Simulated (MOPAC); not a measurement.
# A workflow on CH7AlSeSi (SMILES [CH3][AlH][SiH2][SeH])

Wanted: a geometry optimisation (singlet CH7AlSeSi, PM6), then vibrational wavenumbers (singlet CH7AlSeSi, PM6), then the charge distribution (singlet CH7AlSeSi, PM6), then a single-point energy (doublet CH7AlSeSi−, PM6), then a geometry optimisation (doublet CH7AlSeSi−, PM6) of CH7AlSeSi. 

Program for the calculation: MOPAC 23.2.5.

5 further runs of the same task are left out: 2 that didn't finish, 3 set aside as unsound or not needed.

### Step 1. The structure to begin with

The species is CH7AlSeSi (11 atoms), meant as a singlet with charge 0. As SMILES, `[CH3][AlH][SiH2][SeH]`. The shape comes from a force field and isn't a relaxed structure. This is one conformer, not always the lowest. The run starts from this shape.

Bond lengths: C1–Al2 1.938 Å, Al2–Si3 2.337 Å, Si3–Se4 2.227 Å, C1–H5 1.121 Å, C1–H6 1.172 Å, C1–H7 1.116 Å, Al2–H8 1.607 Å, Si3–H9 1.520 Å, Si3–H10 1.501 Å, Se4–H11 1.517 Å. Some angles: C1–Al2–Si3 118.6°, Al2–Si3–Se4 111.4°, C1–Al2–H8 121.2°, Si3–Al2–H8 120.1°, Al2–C1–H5 111.2°, Al2–C1–H6 110.8°, Al2–C1–H7 112.8°, Al2–Si3–H9 110.2°, Al2–Si3–H10 110.0°, Se4–Si3–H9 111.2°.

### Step 2. A structure relaxation at PM6 (run 1)

Input file input.mop:

```
GNORM=0.5 CYCLES=300 CHARGE=0 SINGLET EF PM6 AUX(PRECISION=6) T=10M THREADS=1


C     -0.947600 +1     2.032200 +1    -0.136600 +1
Al    -0.022200 +1     0.531900 +1    -0.940800 +1
Si     0.812600 +1    -1.147200 +1     0.453800 +1
Se    -0.029300 +1    -3.138400 +1    -0.080900 +1
H     -1.878000 +1     1.698400 +1     0.391800 +1
H     -1.328100 +1     2.775400 +1    -0.958900 +1
H     -0.296800 +1     2.625100 +1     0.548700 +1
H      0.213000 +1     0.451400 +1    -2.528300 +1
H      0.536500 +1    -0.805300 +1     1.909000 +1
H      2.305500 +1    -1.232200 +1     0.319500 +1
H      0.699900 +1    -3.848400 +1     1.043400 +1
```

Launch:

```sh
mopac input.mop
```

input.out:

```text
MOPAC v23.2.5
PM6 CALCULATION RESULTS
[...]
 *  GNORM      - EXIT WHEN GRADIENT NORM DROPS BELOW 0.500
[...]
           Empirical Formula: C H7 Al Si Se  =    11 atoms
      MOLECULAR POINT GROUP   :   C1
[...]
 CYCLE:     1 TIME:   0.008 TIME LEFT: 10.00M  GRAD.:   159.770 HEAT: -43.97755
[...]
 CYCLE:   151 TIME:   0.004 TIME LEFT:  9.99M  GRAD.:     0.405 HEAT: -69.39233
[...]
     SCF FIELD WAS ACHIEVED
[...]
          FINAL HEAT OF FORMATION =        -69.39233 KCAL/MOL =    -290.33749 KJ/MOL
          COSMO AREA              =        152.95 SQUARE ANGSTROMS
          COSMO VOLUME            =        150.93 CUBIC ANGSTROMS
          GRADIENT NORM           =          0.40469          =       0.12202 PER ATOM
          IONIZATION POTENTIAL    =          9.029376 EV
          HOMO LUMO ENERGIES (EV) =         -9.029 -1.389
          NO. OF FILLED LEVELS    =         12
          MOLECULAR WEIGHT        =        153.0933         POINT GROUP:  C1
[...]
              NET ATOMIC CHARGES AND DIPOLE CONTRIBUTIONS
  ATOM NO.   TYPE          CHARGE      No. of ELECS.   s-Pop       p-Pop       d-Pop
    1          C          -0.699212        4.6992     1.10891     3.59030
    2         Al           0.365121        2.6349     1.03876     1.56103     0.03509
    3         Si          -0.052635        4.0526     1.26648     2.33013     0.45603
    4         Se          -0.145698        6.1457     1.99213     4.15357
    5          H           0.163123        0.8369     0.83688
    6          H           0.163948        0.8361     0.83605
    7          H           0.157860        0.8421     0.84214
    8          H          -0.101205        1.1012     1.10120
    9          H           0.021324        0.9787     0.97868
   10          H           0.025178        0.9748     0.97482
   11          H           0.102196        0.8978     0.89780
 DIPOLE           X         Y         Z       TOTAL
 POINT-CHG.    -0.608    -0.227     0.138     0.664
 HYBRID         0.036    -0.229     0.257     0.346
 SUM           -0.573    -0.456     0.395     0.832
[...]
 * JOB ENDED NORMALLY *
[...]
```

It took 0.87 s on 1 thread of Arm Neoverse N1, shared host.

Step by step:

```tsv
step	energy from the first frame kept (eV)	largest force (eV/Å)
0	0.0000	4.4586
7	-0.9963	0.3695
14	-1.0180	0.0609
21	-1.0198	0.0259
28	-1.0211	0.0266
35	-1.0230	0.0346
42	-1.0295	0.0496
49	-1.0337	0.0954
56	-1.0381	0.0926
63	-1.0447	0.1000
70	-1.0492	0.0634
77	-1.0502	0.0265
84	-1.0545	0.0427
91	-1.0555	0.1188
98	-1.0563	0.0235
105	-1.0576	0.0371
112	-1.0622	0.0615
119	-1.0644	0.0418
126	-1.0768	0.1520
133	-1.0878	0.1214
140	-1.0973	0.1409
147	-1.1020	0.0145
150	-1.1021	0.0099
```

After the run. Bond lengths: C1–Al2 1.989 Å, Al2–Si3 2.029 Å, Si3–Se4 2.298 Å, C1–H5 1.091 Å, C1–H6 1.091 Å, C1–H7 1.088 Å, Al2–H8 1.584 Å, Si3–H9 1.519 Å, Si3–H10 1.514 Å, Se4–H11 1.475 Å. Some angles: C1–Al2–Si3 111.1°, Al2–Si3–Se4 117.1°, C1–Al2–H8 110.4°, Si3–Al2–H8 138.4°, Al2–C1–H5 108.4°, Al2–C1–H6 108.1°, Al2–C1–H7 112.7°, Al2–Si3–H9 100.8°, Al2–Si3–H10 105.8°, Se4–Si3–H9 113.4°.

### Step 3. Vibrational wavenumbers at PM6 (run 2)

Input file input.mop:

```
PM6 FORCE THERMO AUX(PRECISION=6) THREADS=1
CH7AlSeSi, PM6

C     -0.335983 +1     2.123499 +1    -0.221408 +1
Al    -0.629631 +1     0.217596 +1    -0.709319 +1
Si     0.429935 +1    -1.017409 +1     0.503021 +1
Se     0.563207 +1    -3.226860 +1    -0.113215 +1
H     -1.304461 +1     2.577927 +1    -0.008982 +1
H      0.109546 +1     2.629262 +1    -1.079543 +1
H      0.315892 +1     2.240953 +1     0.642343 +1
H     -1.688130 +1     0.103598 +1    -1.882608 +1
H     -0.286211 +1    -0.801278 +1     1.825457 +1
H      1.818541 +1    -0.421338 +1     0.588090 +1
H     -0.906006 +1    -3.255861 +1    -0.238279 +1
```

Launch:

```sh
mopac input.mop
```

input.out:

```text
MOPAC v23.2.5
PM6 CALCULATION RESULTS
[...]
           Empirical Formula: C H7 Al Si Se  =    11 atoms
      MOLECULAR POINT GROUP   :   C1
[...]
 DIPOLE           X         Y         Z       TOTAL
 POINT-CHG.     0.273    -0.210     0.567     0.664
 HYBRID         0.151     0.276     0.145     0.346
 SUM            0.424     0.066     0.712     0.832
          GRADIENT NORM =   0.41543
[...]
          ZERO POINT ENERGY      42.562 KCAL/MOL
[...]
 FREQUENCY            36.26         C  1 -- Al 2         +26.9% (999.0%)      0.0%
[...]
 FREQUENCY            71.55         C  1 -- Al 2         +27.6% (805.5%)      0.1%
[...]
 FREQUENCY          2543.31         Al 2 -- H  8         +99.5% (100.0%)    100.0%
[...]
 FREQUENCY          2707.68         C  1 -- H  6         +58.3% ( 78.6%)     98.8%
[...]
 FREQUENCY          2712.52         C  1 -- H  7         +61.6% ( 80.8%)     99.3%
[...]
 FREQUENCY          2790.67         C  1 -- H  7         +35.5% ( 57.3%)     97.0%
[...]
   TEMP. (K)   PARTITION FUNCTION   H.O.F.    ENTHALPY  HEAT CAPACITY ENTROPY
                                   KCAL/MOL   CAL/MOLE    CAL/K/MOL  CAL/K/MOL
 298.00  VIB.     0.5502D+03                  3500.6679    21.0959    24.2871
         ROT.     0.3030D+06                   888.2803     2.9808    28.0621
         INT.     0.1667D+09                  4388.9482    24.0767    52.3492
         TRA.     0.1831D+28                  1480.4672     4.9680    40.9852
         TOT.                      -69.392    5869.4154    29.0447    93.3344
 200.00  VIB.     0.7286D+02                  1717.4269    15.1869    17.1094
         ROT.     0.1666D+06                   596.1613     2.9808    26.8734
[...]
           FORCE CONSTANT IN CARTESIAN COORDINATES (Millidynes/A)
    ATOM   CHEMICAL       X               Y               Z
   NUMBER   SYMBOL  FORCE CONSTANT  FORCE CONSTANT  FORCE CONSTANT
      1       C        5.695379        5.955049        5.718391
      2      Al        4.767244        6.949926        1.132364
      3      Si        3.253516        5.144019        3.660927
      4      Se        1.894284        1.848081        2.142589
      5       H        0.992019        1.508336        2.793417
      6       H        0.976880        1.276492        3.024711
      7       H        1.197736        3.609516        0.547652
      8       H        0.681400        3.293496        0.107282
      9       H        0.444581        0.524237        2.063293
     10       H        0.884614        0.845194        1.293534
[...]
 * JOB ENDED NORMALLY *
[...]
```

Wall time 0.5 s (1 thread of Arm Neoverse N1, shared host).

### Step 4. Energy and one-electron properties at PM6 (run 3)

Input file job.mop:

```
PM6 DENSITY DISP SINGLET 1SCF THREADS=1 AUX(PRECISION=6)
properties of CH7AlSeSi

C     -0.335983 +1     2.123499 +1    -0.221408 +1
Al    -0.629631 +1     0.217596 +1    -0.709319 +1
Si     0.429935 +1    -1.017409 +1     0.503021 +1
Se     0.563207 +1    -3.226860 +1    -0.113215 +1
H     -1.304461 +1     2.577927 +1    -0.008982 +1
H      0.109546 +1     2.629262 +1    -1.079543 +1
H      0.315892 +1     2.240953 +1     0.642343 +1
H     -1.688130 +1     0.103598 +1    -1.882608 +1
H     -0.286211 +1    -0.801278 +1     1.825457 +1
H      1.818541 +1    -0.421338 +1     0.588090 +1
H     -0.906006 +1    -3.255861 +1    -0.238279 +1
```

Launch:

```sh
mopac job.mop
```

job.out:

```text
MOPAC v23.2.5
PM6 CALCULATION RESULTS
[...]
           Empirical Formula: C H7 Al Si Se  =    11 atoms
      MOLECULAR POINT GROUP   :   C1
[...]
     SCF FIELD WAS ACHIEVED
[...]
                              SUM =        -69.39232 KCAL/MOL = FINAL HEAT OF FORMATION
          TOTAL ENERGY            =       -486.43199 EV
          ELECTRONIC ENERGY       =      -1556.60453 EV
          CORE-CORE REPULSION     =       1070.17254 EV
          COSMO AREA              =        152.95 SQUARE ANGSTROMS
          COSMO VOLUME            =        150.93 CUBIC ANGSTROMS
          IONIZATION POTENTIAL    =          9.029337 EV
          HOMO LUMO ENERGIES (EV) =         -9.029 -1.389
          NO. OF FILLED LEVELS    =         12
          MOLECULAR WEIGHT        =        153.0933         POINT GROUP:  C1
[...]
              NET ATOMIC CHARGES AND DIPOLE CONTRIBUTIONS
  ATOM NO.   TYPE          CHARGE      No. of ELECS.   s-Pop       p-Pop       d-Pop
    1          C          -0.699213        4.6992     1.10891     3.59030
    2         Al           0.365106        2.6349     1.03877     1.56103     0.03509
    3         Si          -0.052511        4.0525     1.26644     2.32988     0.45619
    4         Se          -0.145713        6.1457     1.99213     4.15358
    5          H           0.163127        0.8369     0.83687
    6          H           0.163951        0.8360     0.83605
    7          H           0.157863        0.8421     0.84214
    8          H          -0.101216        1.1012     1.10122
    9          H           0.021288        0.9787     0.97871
   10          H           0.025135        0.9749     0.97487
   11          H           0.102182        0.8978     0.89782
 DIPOLE           X         Y         Z       TOTAL
 POINT-CHG.    -0.608    -0.227     0.138     0.664
 HYBRID         0.036    -0.229     0.257     0.346
 SUM           -0.573    -0.456     0.395     0.832
[...]
 * JOB ENDED NORMALLY *
[...]
```

Run time: 0.04 s. Hardware: 1 thread of Arm Neoverse N1, shared host.

Atomic charges (e):

```tsv
atom	program's own
C1	-0.699
Al2	+0.365
Si3	-0.053
Se4	-0.146
H5	+0.163
H6	+0.164
H7	+0.158
H8	-0.101
H9	+0.021
H10	+0.025
H11	+0.102
```

### Step 5. The doublet anion: a single-point energy at PM6 (run 4)

Input file calc.mop:

```
PM6 1SCF CHARGE=-1 DISP AUX(PRECISION=9) THREADS=1


C -0.335983 1 2.123499 1 -0.221408 1
Al -0.629631 1 0.217596 1 -0.709319 1
Si 0.429935 1 -1.017409 1 0.503021 1
Se 0.563207 1 -3.226860 1 -0.113215 1
H -1.304461 1 2.577927 1 -0.008982 1
H 0.109546 1 2.629262 1 -1.079543 1
H 0.315892 1 2.240953 1 0.642343 1
H -1.688130 1 0.103598 1 -1.882608 1
H -0.286211 1 -0.801278 1 1.825457 1
H 1.818541 1 -0.421338 1 0.588090 1
H -0.906006 1 -3.255861 1 -0.238279 1
```

Launch:

```sh
mopac calc.mop
```

calc.out:

```text
MOPAC v23.2.5
PM6 CALCULATION RESULTS
[...]
           Empirical Formula: C H7 Al Si Se  =    11 atoms
      MOLECULAR POINT GROUP   :   C1
[...]
     SCF FIELD WAS ACHIEVED
[...]
                              SUM =       -105.97722 KCAL/MOL = FINAL HEAT OF FORMATION
          TOTAL ENERGY            =       -488.01846 EV
          ELECTRONIC ENERGY       =      -1558.19100 EV
          CORE-CORE REPULSION     =       1070.17254 EV
          COSMO AREA              =        152.95 SQUARE ANGSTROMS
          COSMO VOLUME            =        150.93 CUBIC ANGSTROMS
          IONIZATION POTENTIAL    =          1.771120 EV
          ALPHA SOMO LUMO (EV)    =         -1.771  3.605
          BETA  SOMO LUMO (EV)    =         -4.223  3.587
          NO. OF ALPHA ELECTRONS  =         13
          NO. OF BETA  ELECTRONS  =         12
          MOLECULAR WEIGHT        =        153.0933         POINT GROUP:  C1
[...]
              NET ATOMIC CHARGES AND DIPOLE CONTRIBUTIONS
  ATOM NO.   TYPE          CHARGE      No. of ELECS.   s-Pop       p-Pop       d-Pop
    1          C          -0.717478        4.7175     1.10717     3.61031
    2         Al           0.386237        2.6138     1.03718     1.53994     0.03665
    3         Si          -0.721863        4.7219     1.38466     2.94860     0.38861
    4         Se          -0.508477        6.5085     1.99241     4.51607
    5          H           0.135157        0.8648     0.86484
    6          H           0.135996        0.8640     0.86400
    7          H           0.150131        0.8499     0.84987
    8          H          -0.127204        1.1272     1.12720
    9          H           0.077479        0.9225     0.92252
   10          H           0.078065        0.9219     0.92193
   11          H           0.111957        0.8880     0.88804
 DIPOLE           X         Y         Z       TOTAL
 POINT-CHG.    -1.251    -0.578    -0.872     1.631
 HYBRID        -0.068     0.248     0.205     0.329
 SUM           -1.319    -0.330    -0.668     1.515
[...]
                    (S**2)  =    0.758155
[...]
 * JOB ENDED NORMALLY *
[...]
```

It took 0.04 s on 1 thread of Arm Neoverse N1, shared host.

### Step 6. The doublet anion: a geometry optimisation at PM6 (run 5)

Input file ch7alsesi.mop:

```
PM6 CHARGE=-1 CYCLES=200 EF GNORM=0.5 DOUBLET AUX(PRECISION=6) T=10M THREADS=1


C -0.335983 1 2.123499 1 -0.221408 1
Al -0.629631 1 0.217596 1 -0.709319 1
Si 0.429935 1 -1.017409 1 0.503021 1
Se 0.563207 1 -3.226860 1 -0.113215 1
H -1.304461 1 2.577927 1 -0.008982 1
H 0.109546 1 2.629262 1 -1.079543 1
H 0.315892 1 2.240953 1 0.642343 1
H -1.688130 1 0.103598 1 -1.882608 1
H -0.286211 1 -0.801278 1 1.825457 1
H 1.818541 1 -0.421338 1 0.588090 1
H -0.906006 1 -3.255861 1 -0.238279 1
```

Launch:

```sh
mopac ch7alsesi.mop
```

ch7alsesi.out:

```text
MOPAC v23.2.5
PM6 CALCULATION RESULTS
[...]
 *  GNORM      - EXIT WHEN GRADIENT NORM DROPS BELOW 0.500
[...]
           Empirical Formula: C H7 Al Si Se  =    11 atoms
      MOLECULAR POINT GROUP   :   C1
[...]
 CYCLE:     1 TIME:   0.012 TIME LEFT: 10.00M  GRAD.:    43.985 HEAT: -105.9772
[...]
 CYCLE:    58 TIME:   0.004 TIME LEFT:  9.99M  GRAD.:     0.396 HEAT: -117.6091
[...]
     SCF FIELD WAS ACHIEVED
[...]
          FINAL HEAT OF FORMATION =       -117.60908 KCAL/MOL =    -492.07638 KJ/MOL
          COSMO AREA              =        153.82 SQUARE ANGSTROMS
          COSMO VOLUME            =        150.85 CUBIC ANGSTROMS
          GRADIENT NORM           =          0.39559          =       0.11927 PER ATOM
          IONIZATION POTENTIAL    =          2.489883 EV
          ALPHA SOMO LUMO (EV)    =         -2.490  4.197
          BETA  SOMO LUMO (EV)    =         -4.561  2.843
          NO. OF ALPHA ELECTRONS  =         13
          NO. OF BETA  ELECTRONS  =         12
          MOLECULAR WEIGHT        =        153.0933         POINT GROUP:  C1
[...]
              NET ATOMIC CHARGES AND DIPOLE CONTRIBUTIONS
  ATOM NO.   TYPE          CHARGE      No. of ELECS.   s-Pop       p-Pop       d-Pop
    1          C          -0.697961        4.6980     1.10106     3.59690
    2         Al           0.235229        2.7648     1.01420     1.71769     0.03288
    3         Si          -0.596350        4.5964     1.34150     2.79473     0.46012
    4         Se          -0.449893        6.4499     1.99224     4.45766
    5          H           0.132415        0.8676     0.86758
    6          H           0.144991        0.8550     0.85501
    7          H           0.139217        0.8608     0.86078
    8          H          -0.126193        1.1262     1.12619
    9          H           0.052748        0.9473     0.94725
   10          H           0.056055        0.9439     0.94394
   11          H           0.109740        0.8903     0.89026
 DIPOLE           X         Y         Z       TOTAL
 POINT-CHG.    -0.101    -1.844    -0.675     1.966
 HYBRID         0.349    -0.448    -0.457     0.729
 SUM            0.248    -2.292    -1.132     2.568
[...]
                    (S**2)  =    0.761642
[...]
 * JOB ENDED NORMALLY *
[...]
```

Wall time 0.47 s (1 thread of Arm Neoverse N1, shared host).

Step by step:

```tsv
step	energy from the first frame kept (eV)	largest force (eV/Å)
0	0.0000	1.2372
3	-0.0880	0.7056
6	-0.1304	0.3933
9	-0.1630	0.2038
12	-0.1828	0.1675
15	-0.2106	0.1962
18	-0.2348	0.2179
21	-0.2839	0.2833
24	-0.3232	0.1571
27	-0.3677	0.1612
30	-0.3931	0.3572
33	-0.4215	0.1874
36	-0.4525	0.4398
39	-0.4894	0.1977
42	-0.4982	0.0919
45	-0.5022	0.0701
48	-0.5036	0.0329
51	-0.5041	0.0253
54	-0.5043	0.0202
57	-0.5044	0.0089
```

After the run. Bond lengths: C1–Al2 2.008 Å, Al2–Si3 1.991 Å, Si3–Se4 2.341 Å, C1–H5 1.083 Å, C1–H6 1.087 Å, C1–H7 1.085 Å, Al2–H8 1.602 Å, Si3–H9 1.529 Å, Si3–H10 1.527 Å, Se4–H11 1.472 Å. Some angles: C1–Al2–Si3 126.5°, Al2–Si3–Se4 121.4°, C1–Al2–H8 106.2°, Si3–Al2–H8 126.9°, Al2–C1–H5 109.3°, Al2–C1–H6 107.7°, Al2–C1–H7 109.0°, Al2–Si3–H9 104.8°, Al2–Si3–H10 108.1°, Se4–Si3–H9 108.7°.

### Step 7. Results

| quantity | value |
| --- | --- |
| run 1, PM6: dipole moment | 0.83 D |
| run 1, PM6: HOMO energy | -9.03 eV |
| run 1, PM6: LUMO energy | -1.39 eV |
| run 1, PM6: HOMO–LUMO gap | 7.64 eV |
| run 1, PM6: heat of formation | -69.4 kcal/mol |
| run 2, PM6: lowest harmonic wavenumber | 36 cm⁻¹ |
| run 2, PM6: highest harmonic wavenumber | 2791 cm⁻¹ |
| run 2, PM6: zero-point energy | 178.1 kJ/mol |
| run 3, PM6: total energy | -17.87605 Eh |
| doublet anion, run 4: total energy | -17.93435 Eh |
| doublet anion, run 4: HOMO energy (over α and β) | -1.77 eV |
| doublet anion, run 4: LUMO energy (over α and β) | 3.59 eV |
| doublet anion, run 4: heat of formation | -106.0 kcal/mol |
| doublet anion, run 4: ⟨S²⟩ | 0.758 |
| doublet anion, run 5: HOMO energy (over α and β) | -2.49 eV |
| doublet anion, run 5: LUMO energy (over α and β) | 2.84 eV |
| doublet anion, run 5: heat of formation | -117.6 kcal/mol |
| doublet anion, run 5: ⟨S²⟩ | 0.762 |
| vertical electron affinity (to the doublet anion) | 1.586 eV |
| adiabatic electron affinity (to the doublet anion, no zero-point term) | 2.091 eV |

In words: At fixed nuclei the extra electron is bound by 1.59 eV (153 kJ/mol). A minimal valence basis can't be trusted even for the sign of an electron affinity. The adiabatic electron affinity (to the doublet anion, no zero-point term) is 2.09 eV (202 kJ/mol). The optimisation (run 1, PM6) took 150 steps and changed the energy by -1.102 eV. All 27 modes (run 2, PM6) are real, so the shape is a minimum at this level. The optimisation (doublet anion, run 5) took 57 steps and changed the energy by -0.504 eV.
